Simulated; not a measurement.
# BiF3: the cost of one run

Computed with an electronic-structure code (DFT PBE+D3(BJ), scalar-relativistic, plane waves, PAW, unless a step's input says otherwise).

1 further run of the same task is left out (set aside as unsound or not needed).

## Step 1: The starting structure

It takes space group Fm-3m (No. 225, cubic). Conventional cell: a = 5.751 Å, b = 5.751 Å, c = 5.751 Å, α = 90.00°, β = 90.00°, γ = 90.00°. Around Bi (site symmetry m-3m) lie 8 F at 2.49 Å. F (site symmetry m-3m) has 8 F at 2.49 Å as nearest neighbours. F (site symmetry -43m) is surrounded by 4 Bi at 2.49 Å and 4 F at 2.49 Å.

As a file:

```
Bi F
1.0
     0.00000    2.87537    2.87537
     2.87537    0.00000    2.87537
     2.87537    2.87537    0.00000
Bi F
1 3
Direct
  0.00000 0.00000 0.00000
  0.50000 0.50000 0.50000
  0.25000 0.25000 0.25000
  0.75000 0.75000 0.75000
```

This cell was relaxed beforehand with the same method: volume 11.89 Å³/atom, gap on the mesh 4.14 eV.

## Step 2: The same geometry with HSE06

File input.yaml:

```yaml
crystal:
  lattice:
    - [0.0, 2.8753672618, 2.8753672618]
    - [2.8753672618, 0.0, 2.8753672618]
    - [2.8753672618, 2.8753672618, 0.0]
  atoms:
    - { symbol: Bi, position: [0.0, 0.0, 0.0] }
    - { symbol: F, position: [0.5, 0.5, 0.5] }
    - { symbol: F, position: [0.25, 0.25, 0.25] }
    - { symbol: F, position: [0.75, 0.75, 0.75] }
basis:
  ecutwfc: 420
kpoints:
  mp_grid: { grid: [6, 6, 6] }
  band_path:
    path:
      - [[0.0, 0.0, 0.0], [0.5, 0.0, 0.5], [0.625, 0.25, 0.625]]
      - [[0.375, 0.375, 0.75], [0.0, 0.0, 0.0], [0.5, 0.5, 0.5], [0.5, 0.25, 0.75], [0.5, 0.0, 0.5]]
    npoints: 4
hamiltonian:
  xc: hse06
scf:
  occupations: { method: gaussian, width: 0.02 }
output:
  forces: true
  stress: true
  eigenvalues: true
  populations: true
  dos: { projected: true, de: 0.02 }
  bader: false
  write_density: true
  write_potential: true
  elf: true
  volumetric_format: npy
```

Started as:

```bash
> dft run input.yaml --threads 2 --pin off --max-ram 5120MiB --backend cpu --events-out ev --progress --plain --runs-dir out
```

Q: Estimate wall time and peak memory on 2 threads of AMD EPYC 7B13 (Zen 3), shared host.

About 3 min, with a peak of 1.4 GiB.
